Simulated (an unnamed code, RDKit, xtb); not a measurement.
# C2H5FO3S: which of the isomers drawn lies lowest?

A sample of isomers of C2H5FO3S is drawn. Aim: find which of them has the lowest free energy at 298.15 K, then its properties. The sample is small against all isomers, and the most stable one of this formula need not be in it.

Plan: many cheap relaxations first (GFN2-xTB), then density-functional screening, relaxation at PBE-D3(BJ)/def2-SVP, vibrations (at GFN2-xTB) and a final energy. The numbers are computed, not measured.

## 1. Possible bonding patterns

Isomers were taken from a list of plausible structures; this is a sample, not all of them. That gives 5 candidates.

```
label               SMILES     spin
 c167        O=S(=O)(O)CCF  singlet
 c301       O=[SH](=O)COCF  singlet
 c528        COS(=O)(=O)CF  singlet
 c554  C[C@H](F)S(=O)(=O)O  singlet
 c844        CS(=O)(=O)OCF  singlet
```

Candidates are built by distance geometry, with a force field where one applies, in up to four conformers (letters a to d).

## 2. First filter: tight binding

All 12 starts are relaxed the same way. One of them, c554a (taken from a list of plausible isomers, embedded by distance geometry and MMFF94), in full:

Input file start.xyz:

```xyz
12
c554a
C     -1.553857     0.810924    -0.453628
C     -0.365630     1.566255    -0.094337
F     -0.229239     2.598943    -0.938179
O      2.272025     1.339367     0.410111
O      0.805292    -0.685103     0.681856
O      1.300838     0.203721    -1.567653
S      1.139416     0.568190    -0.004792
H     -2.454967     1.397043    -0.507572
H     -1.432586     0.355604    -1.451972
H     -1.773882    -0.050538     0.213119
H     -0.488999     1.977652     0.937387
H      1.464710    -0.788491    -1.654822
```

Started as:

```console
$ xtb start.xyz --gfn 2 --opt
```

The program printed (excerpt; [...] marks lines left out):

```text
* xtb version 6.7.1
[...]
          :  # basis functions                  39          :
[...]
          :  # electrons                        44          :
[...]
          :  Hamiltonian                  GFN2-xTB          :
[...]
          :  net charge                          0          :
          :  unpaired electrons                  0          :
[...]
   *** convergence criteria satisfied after 11 iterations ***
[...]
   *** GEOMETRY OPTIMIZATION CONVERGED AFTER 18 ITERATIONS ***
[...]
   *** convergence criteria satisfied after 3 iterations ***
[...]
         ::                     SUMMARY                     ::
         :::::::::::::::::::::::::::::::::::::::::::::::::::::
         :: total energy             -27.005455536088 Eh    ::
         :: gradient norm              0.000606401852 Eh/a0 ::
         :: HOMO-LUMO gap              7.560873328778 eV    ::
         ::.................................................::
         :: SCC energy               -27.176741142489 Eh    ::
         :: -> isotropic ES            0.080719948853 Eh    ::
         :: -> anisotropic ES         -0.006807340873 Eh    ::
         :: -> anisotropic XC         -0.005872626874 Eh    ::
         :: -> dispersion             -0.008537438545 Eh    ::
         :: repulsion energy           0.171285606401 Eh    ::
         :: add. restraining           0.000000000000 Eh    ::
         :: total charge              -0.000000000000 e     ::
         :::::::::::::::::::::::::::::::::::::::::::::::::::::
[...]
        22        2.0000           -0.4432674             -12.0619 (HOMO)
        23                         -0.1654104              -4.5010 (LUMO)
[...]
     #   Z          covCN         q      C6AA      α(0)
     1   6          3.806    -0.141    23.212     6.859
     2   6          3.652     0.048    20.070     6.434
     3   9          0.824    -0.216    11.400     3.989
     4   8          0.860    -0.552    24.960     6.698
     5   8          0.860    -0.607    26.288     6.874
     6   8          1.663    -0.527    23.479     6.541
     7  16          3.657     1.303    98.384    16.694
     8   1          0.925     0.088     1.898     2.155
     9   1          0.925     0.082     1.958     2.188
    10   1          0.925     0.082     1.961     2.190
    11   1          0.924     0.083     1.952     2.185
    12   1          0.825     0.357     0.569     1.183
[...]
     #   Z sym  total        # sym  WBO       # sym  WBO       # sym  WBO
 ---------------------------------------------------------------------------
     1   6      3.978 --     2      1.017     9      0.979    10      0.975
                             8      0.973
     2   6      3.899 --     1      1.017     3      0.962    11      0.955
                             7      0.704     4      0.103
     3   9      1.050 --     2      0.962
     4   8      1.943 --     7      1.630     5      0.117     2      0.103
     5   8      1.875 --     7      1.565     4      0.117
     6   8      2.046 --     7      0.977    12      0.852
     7  16      4.929 --     4      1.630     5      1.565     6      0.977
                             2      0.704
     8   1      0.992 --     1      0.973
     9   1      0.993 --     1      0.979
    10   1      0.993 --     1      0.975
[...]
molecular dipole:
                 x           y           z       tot (Debye)
 q only:       -1.492      -0.523      -0.439
   full:       -1.574      -0.610      -0.518       4.488
molecular quadrupole (traceless):
[...]
          | TOTAL ENERGY              -27.005455536088 Eh   |
          | GRADIENT NORM               0.000606401852 Eh/α |
          | HOMO-LUMO GAP               7.560873328778 eV   |
           -------------------------------------------------
[...]
```

## 3. What the search left

12 of the 12 relaxations converged. 12 distinct structures remain:

```
label  start         SMILES after     spin  energy (kcal/mol)
c844b  drawn        CS(=O)(=O)OCF  singlet                0.0
c167b  drawn        O=S(=O)(O)CCF  singlet                1.6
c167a  drawn        O=S(=O)(O)CCF  singlet                3.7
c554a  drawn  C[C@H](F)S(=O)(=O)O  singlet                4.3
c167c  drawn        O=S(=O)(O)CCF  singlet                5.4
c844a  drawn        CS(=O)(=O)OCF  singlet                5.4
c528b  drawn        COS(=O)(=O)CF  singlet               11.1
c528a  drawn        COS(=O)(=O)CF  singlet               13.7
c301c  drawn       O=[SH](=O)COCF  singlet               35.6
c301a  drawn       O=[SH](=O)COCF  singlet               36.2
c301b  drawn       O=[SH](=O)COCF  singlet               37.5
c301d  drawn       O=[SH](=O)COCF  singlet               37.9
```

## 4. Single points on the low minima

A choice of the minima (the low ones first, few conformers of a pattern, up to a cap) and the lowest that fell apart get a single point at r2SCAN-D4/def2-SVP on the tight-binding geometry, and one at HF/STO-3G for comparison. The lowest singlets are also tried as triplets at the same geometry (label ending in t). The first, c844b:

Input file input.yaml:

```yaml
crystal:
  periodic: [false, false, false]
  atoms:
    - {symbol: C, position_ang: [-0.348921, 1.095330, 0.911794]}
    - {symbol: C, position_ang: [-0.373976, 0.191256, -2.305948]}
    - {symbol: F, position_ang: [0.820255, 0.761214, -1.938553]}
    - {symbol: O, position_ang: [-2.809966, 0.278075, 0.433566]}
    - {symbol: O, position_ang: [-0.984089, -1.293904, -0.065676]}
    - {symbol: O, position_ang: [-1.382451, 0.677401, -1.520871]}
    - {symbol: S, position_ang: [-1.479080, 0.043858, -0.003183]}
    - {symbol: H, position_ang: [0.647721, 0.960134, 0.514904]}
    - {symbol: H, position_ang: [-0.693461, 2.112571, 0.789143]}
    - {symbol: H, position_ang: [-0.398157, 0.792550, 1.949124]}
    - {symbol: H, position_ang: [-0.560374, 0.478033, -3.346887]}
    - {symbol: H, position_ang: [-0.253652, -0.893570, -2.180465]}
basis:
  gaussian:
    orbitals: def2-SVP
hamiltonian:
  xc: {name: r2SCAN}
  dispersion: d4
scf:
  lower_state_search: off
```

Started as:

```console
$ dft run input.yaml --threads 2 --pin off --max-ram 4350MiB --events-out events.jsonl --progress --plain --runs-dir runs
```

The program printed (excerpt; [...] marks lines left out):

```text
Warning: RAYON_NUM_THREADS=2 ignored (pool sized by the plan → 2); use --threads N
Functional definition: r2SCAN
  name "r2SCAN"
[...]
1388 factors; their error is unknown
[...]
mean field -21828.89185622 eV, -802.1969795616 hartree, gradient 2.1e-6 eV, S^2 0.000000; 0 other end points of the search recorded, 0 dependent functions left out
reference -21828.89186412 eV, -802.1969798520 hartree; 33, 33 occupied and 94, 94 virtual orbitals, 1388 factors
Total energy: -21828.96581306 eV, -802.1996974253 hartree
Checks for a lower state left out: stability, starts, cluster_reference, orbital_swaps, neighbouring_geometries, increment
```

Run time: 2.9 s. Hardware: 2 threads of Arm Neoverse V1, shared host; peak memory 0.16 GiB.

Relative energies in kcal/mol, each column from its lowest structure that stays in one piece:

```
 label               SMILES     spin  GFN2-xTB  HF/STO-3G  r2SCAN-D4/def2-SVP
 c167b        O=S(=O)(O)CCF  singlet       1.6       11.9                 0.0
 c844b        CS(=O)(=O)OCF  singlet       0.0        0.0                 1.1
 c554a  C[C@H](F)S(=O)(=O)O  singlet       4.3        9.7                 2.5
 c167a        O=S(=O)(O)CCF  singlet       3.7        9.8                 3.2
 c844a        CS(=O)(=O)OCF  singlet       5.4        1.0                 7.2
 c528b        COS(=O)(=O)CF  singlet      11.1       14.7                16.3
 c528a        COS(=O)(=O)CF  singlet      13.7        9.3                18.3
c554at  C[C@H](F)S(=O)(=O)O  triplet         –          –               167.7
c844bt        CS(=O)(=O)OCF  triplet         –          –               183.8
c167bt        O=S(=O)(O)CCF  triplet         –          –               188.6
```

## 5. Third filter: density-functional geometries

4 candidates are relaxed at PBE-D3(BJ)/def2-SVP (chosen among the lowest in one piece, one conformer a pattern). The first, c167b:

Input file input.yaml:

```yaml
crystal:
  periodic: [false, false, false]
  atoms:
    - {symbol: C, position_ang: [0.566010, 0.988596, 0.213664]}
    - {symbol: C, position_ang: [0.642708, -0.431950, -0.282687]}
    - {symbol: F, position_ang: [0.491284, -0.443692, -1.651237]}
    - {symbol: O, position_ang: [-1.292090, 2.858843, 0.455171]}
    - {symbol: O, position_ang: [-2.034077, 0.572148, -0.079752]}
    - {symbol: O, position_ang: [-0.905373, 1.964687, -1.771117]}
    - {symbol: S, position_ang: [-1.081534, 1.628116, -0.223030]}
    - {symbol: H, position_ang: [-1.008349, 1.177991, -2.313153]}
    - {symbol: H, position_ang: [1.286112, 1.643205, -0.266266]}
    - {symbol: H, position_ang: [0.654955, 1.042580, 1.292187]}
    - {symbol: H, position_ang: [-0.184037, -1.021909, 0.124584]}
    - {symbol: H, position_ang: [1.606792, -0.906438, -0.071403]}
basis:
  gaussian: {orbitals: def2-SVP}
hamiltonian: {xc: pbe, dispersion: d3bj}
scf: {lower_state_search: "off"}
relax: {f_tol: 0.006}
```

Started as:

```console
$ dft run input.yaml --threads 2 --pin off --max-ram 4350MiB --events-out events.jsonl --progress --plain --runs-dir runs
```

The program printed (excerpt; [...] marks lines left out):

```text
Warning: RAYON_NUM_THREADS=2 ignored (pool sized by the plan → 2); use --threads N
[...]
Functional definition: PBE
  name "PBE"
[...]
1388 factors; their error is unknown
[...]
mean field -21818.73582814 eV, -801.8237524137 hartree, gradient 4.5e-6 eV, S^2 0.000000; 0 other end points of the search recorded, 0 dependent functions left out
[...]
reference -21818.73585499 eV, -801.8237534005 hartree; 33, 33 occupied and 94, 94 virtual orbitals, 1388 factors
relax step   1: F+E_penalty+E_count = -21819.03406149 eV  Δ(F+E_penalty+E_count) = +0.000e0 eV  max|allowed force component| = 2.833e0 eV/Å  Δτ_max = 0.0000 Å  (21 SCF iters, accepted)
[...]
relax step   3: F+E_penalty+E_count = -21819.32173617 eV  Δ(F+E_penalty+E_count) = -7.722e-2 eV  max|allowed force component| = 4.346e-1 eV/Å  Δτ_max = 0.0678 Å  (22 SCF iters, accepted)
[...]
Atom 3 at    -1.232804     3.015620     0.404795 Å, force     0.000088     0.000281    -0.000444 eV/Å
Atom 4 at    -2.127006     0.623033     0.067613 Å, force     0.000657    -0.000406     0.001072 eV/Å
Atom 5 at    -0.976109     1.923010    -1.808194 Å, force    -0.000752     0.000705    -0.000388 eV/Å
Atom 6 at    -1.131078     1.679962    -0.184099 Å, force     0.001224    -0.000383    -0.002749 eV/Å
Atom 7 at    -0.772619     1.037277    -2.194237 Å, force    -0.000275     0.000655    -0.000530 eV/Å
Atom 8 at     1.260422     1.672510    -0.212434 Å, force    -0.001000     0.000739     0.000062 eV/Å
Atom 9 at     0.574231     0.965920     1.300529 Å, force     0.001598    -0.000851     0.000464 eV/Å
Atom 10 at    -0.144614    -1.092616     0.074555 Å, force    -0.000047    -0.000946    -0.001463 eV/Å
Atom 11 at     1.646686    -0.851972    -0.116736 Å, force    -0.000398    -0.000741    -0.000481 eV/Å
Dipole moment:     0.786977    -0.547839     0.070214 e Å
Checks for a lower state left out: stability, starts, cluster_reference, orbital_swaps, neighbouring_geometries, increment
```

It took 23 s on 2 threads of Arm Neoverse V1, shared host; peak memory 0.16 GiB.

Energy change by step (eV): 0.0000, -0.2105, -0.2877, -0.1702, -0.3052, -0.3104, -0.3148, -0.3173, -0.3184, -0.3185, -0.3185.

After the run. Bond lengths: C1–C2 1.515 Å, C2–F3 1.403 Å, C1–S7 1.827 Å, O4–S7 1.463 Å, O5–S7 1.474 Å, O6–S7 1.649 Å, O6–H8 0.987 Å, C1–H9 1.107 Å, C1–H10 1.109 Å, C2–H11 1.110 Å, C2–H12 1.111 Å. Some angles: C1–C2–F3 110.2°, C2–C1–S7 111.5°, C1–S7–O4 109.5°, C1–S7–O5 107.0°, C1–S7–O6 100.2°, O4–S7–O5 122.6°, O4–S7–O6 105.6°, O5–S7–O6 109.7°, C1–C2–H11 110.3°, C1–C2–H12 110.5°.

## 6. After refinement

```
label     spin  r2SCAN-D4/def2-SVP (kcal/mol)  PBE-D3(BJ)/def2-SVP, relaxed (kcal/mol)  time
c167b  singlet                            0.0                                      0.0  23 s
c844b  singlet                            1.1                                      1.8  19 s
c554a  singlet                            2.5                                      2.2  25 s
c528b  singlet                           16.3                                     15.8  29 s
```

c167b: Bond lengths: C1–C2 1.515 Å, C2–F3 1.403 Å, C1–S7 1.827 Å, O4–S7 1.463 Å, O5–S7 1.474 Å, O6–S7 1.649 Å, O6–H8 0.987 Å, C1–H9 1.107 Å, C1–H10 1.109 Å, C2–H11 1.110 Å, C2–H12 1.111 Å. Some angles: C1–C2–F3 110.2°, C2–C1–S7 111.5°, C1–S7–O4 109.5°, C1–S7–O5 107.0°, C1–S7–O6 100.2°, O4–S7–O5 122.6°, O4–S7–O6 105.6°, O5–S7–O6 109.7°, C1–C2–H11 110.3°, C1–C2–H12 110.5°.

c844b: Bond lengths: C2–F3 1.384 Å, C2–O6 1.398 Å, C1–S7 1.796 Å, O4–S7 1.463 Å, O5–S7 1.473 Å, O6–S7 1.706 Å, C1–H8 1.104 Å, C1–H9 1.104 Å, C1–H10 1.106 Å, C2–H11 1.110 Å, C2–H12 1.112 Å. Some angles: F3–C2–O6 110.7°, C2–O6–S7 116.6°, C1–S7–O4 109.9°, C1–S7–O5 109.3°, C1–S7–O6 99.8°, O4–S7–O5 122.9°, O4–S7–O6 104.3°, O5–S7–O6 108.1°, F3–C2–H11 108.8°, F3–C2–H12 108.2°.

c554a: Bond lengths: C1–C2 1.509 Å, C2–F3 1.368 Å, C2–S7 1.860 Å, O4–S7 1.463 Å, O5–S7 1.478 Å, O6–S7 1.667 Å, C1–H8 1.108 Å, C1–H9 1.107 Å, C1–H10 1.106 Å, C2–H11 1.114 Å, O6–H12 0.982 Å. Some angles: C1–C2–F3 112.0°, C1–C2–S7 111.5°, F3–C2–S7 108.1°, C2–S7–O4 108.5°, C2–S7–O5 107.2°, C2–S7–O6 100.9°, O4–S7–O5 123.2°, O4–S7–O6 107.5°, O5–S7–O6 107.3°, C1–C2–H11 113.1°.

c528b: Bond lengths: C2–F3 1.365 Å, C1–O4 1.441 Å, C2–S7 1.836 Å, O4–S7 1.657 Å, O5–S7 1.472 Å, O6–S7 1.465 Å, C1–H8 1.106 Å, C1–H9 1.108 Å, C1–H10 1.109 Å, C2–H11 1.111 Å, C2–H12 1.110 Å. Some angles: F3–C2–S7 110.9°, C1–O4–S7 117.4°, C2–S7–O4 100.3°, C2–S7–O5 109.1°, C2–S7–O6 106.0°, O4–S7–O5 109.7°, O4–S7–O6 105.8°, O5–S7–O6 123.5°, F3–C2–H11 111.2°, F3–C2–H12 111.6°.

## 7. Harmonic analysis of the finalists

The lowest few in one piece go on as finalists (c528b drops out). In this search the thermal terms come from GFN2-xTB at its own nearest minimum. The first, c167b:

Input file start.xyz:

```xyz
12
c167b
C      0.508296     0.968828     0.193892
C      0.643304    -0.437686    -0.352059
F      0.493691    -0.431708    -1.746664
O     -1.232804     3.015620     0.404795
O     -2.127006     0.623033     0.067613
O     -0.976109     1.923010    -1.808194
S     -1.131078     1.679962    -0.184099
H     -0.772619     1.037277    -2.194237
H      1.260422     1.672510    -0.212434
H      0.574231     0.965920     1.300529
H     -0.144614    -1.092616     0.074555
H      1.646686    -0.851972    -0.116736
```

Started as:

```console
$ xtb start.xyz --gfn 2 --ohess tight
```

The program printed (excerpt; [...] marks lines left out):

```text
* xtb version 6.7.1
[...]
          :  # basis functions                  39          :
[...]
          :  # electrons                        44          :
[...]
          :  Hamiltonian                  GFN2-xTB          :
[...]
          :  net charge                          0          :
          :  unpaired electrons                  0          :
[...]
   *** convergence criteria satisfied after 12 iterations ***
[...]
   *** GEOMETRY OPTIMIZATION CONVERGED AFTER 15 ITERATIONS ***
[...]
   *** convergence criteria satisfied after 3 iterations ***
[...]
         ::                     SUMMARY                     ::
         :::::::::::::::::::::::::::::::::::::::::::::::::::::
         :: total energy             -27.009719706541 Eh    ::
         :: gradient norm              0.000318294589 Eh/a0 ::
         :: HOMO-LUMO gap              8.029295348688 eV    ::
         ::.................................................::
         :: SCC energy               -27.180051934595 Eh    ::
         :: -> isotropic ES            0.080010852544 Eh    ::
         :: -> anisotropic ES         -0.006448654811 Eh    ::
         :: -> anisotropic XC         -0.005249681743 Eh    ::
         :: -> dispersion             -0.008525840991 Eh    ::
         :: repulsion energy           0.170332228054 Eh    ::
         :: add. restraining           0.000000000000 Eh    ::
         :: total charge              -0.000000000000 e     ::
         :::::::::::::::::::::::::::::::::::::::::::::::::::::
[...]
        22        2.0000           -0.4455862             -12.1250 (HOMO)
        23                         -0.1505151              -4.0957 (LUMO)
[...]
molecular dipole:
                 x           y           z       tot (Debye)
 q only:        1.452      -0.832       0.082
   full:        1.620      -0.966      -0.014       4.795
molecular quadrupole (traceless):
[...]
          | TOTAL ENERGY              -27.009719706542 Eh   |
          | TOTAL ENTHALPY            -26.921561650542 Eh   |
          | TOTAL FREE ENERGY         -26.962619212814 Eh   |
          | GRADIENT NORM               0.000318301485 Eh/α |
[...]
```

## 8. Zero-point energy and free-energy terms

As xtb prints them, at 298.15 K, with its own treatment of low modes:

```
label               SMILES     spin  lowest mode (cm⁻¹)  zero-point (kcal/mol)  G − E (kcal/mol)
c167b        O=S(=O)(O)CCF  singlet                  71                   49.8              29.6
c844b        CS(=O)(=O)OCF  singlet                  67                   49.7              29.1
c554a  C[C@H](F)S(=O)(=O)O  singlet                  55                   49.3              28.7
```

## 9. The final energy

Single points at CCSD(T)/def2-SVP + MP2/def2-TZVPP - MP2/def2-SVP on the refined geometries decide the order.

c167b, CCSD(T)/def2-SVP:

Input file input.yaml:

```yaml
crystal:
  periodic: [false, false, false]
  atoms:
    - {symbol: C, position_ang: [0.508296, 0.968828, 0.193892]}
    - {symbol: C, position_ang: [0.643304, -0.437686, -0.352059]}
    - {symbol: F, position_ang: [0.493691, -0.431708, -1.746664]}
    - {symbol: O, position_ang: [-1.232804, 3.015620, 0.404795]}
    - {symbol: O, position_ang: [-2.127006, 0.623033, 0.067613]}
    - {symbol: O, position_ang: [-0.976109, 1.923010, -1.808194]}
    - {symbol: S, position_ang: [-1.131078, 1.679962, -0.184099]}
    - {symbol: H, position_ang: [-0.772619, 1.037277, -2.194237]}
    - {symbol: H, position_ang: [1.260422, 1.672510, -0.212434]}
    - {symbol: H, position_ang: [0.574231, 0.965920, 1.300529]}
    - {symbol: H, position_ang: [-0.144614, -1.092616, 0.074555]}
    - {symbol: H, position_ang: [1.646686, -0.851972, -0.116736]}
basis:
  gaussian:
    orbitals: def2-SVP
correlation:
  method: ccsd_t
  frozen_orbitals: {H: 0, S: 5, O: 1, C: 1, F: 1}
```

Started as:

```console
$ dft run input.yaml --threads 2 --pin off --max-ram 4350MiB --events-out events.jsonl --progress --plain --runs-dir runs
```

The program printed (excerpt; [...] marks lines left out):

```text
Warning: RAYON_NUM_THREADS=2 ignored (pool sized by the plan → 2); use --threads N
Functional definition: HF
  name "HF"
[...]
1221 factors; integrals over basis functions are off by at most 1.2e-3 eV
[...]
mean field -21759.60010501 eV, -799.6505546724 hartree, gradient 1.3e-6 eV, S^2 0.000000; 0 other end points of the search recorded, 0 dependent functions left out
11 core orbitals not correlated: weight in the atoms' cores, before any rotation towards them, 1.000 or more for the frozen orbitals, at most 0.000 for the correlated occupied ones
reference -21759.60010501 eV, -799.6505546724 hartree; 22, 22 occupied and 94, 94 virtual orbitals, 1221 factors
second order -31.93508771 eV of doubles, -0.00000000 eV of singles
cycle   1  -31.70946122 eV  change    2.3e-1 eV  update   1.5e-1
[...]
cycle   9  -32.78832479 eV  change   -3.2e-5 eV  update   3.1e-5
perturbative correction -0.97264216 eV, -0.0357439402 hartree
Total energy: -21793.36107196 eV, -800.8912473239 hartree
```

Wall time 38 s (2 threads of Arm Neoverse V1, shared host); peak memory 0.89 GiB.

(Part 1 of 2 ends here.)
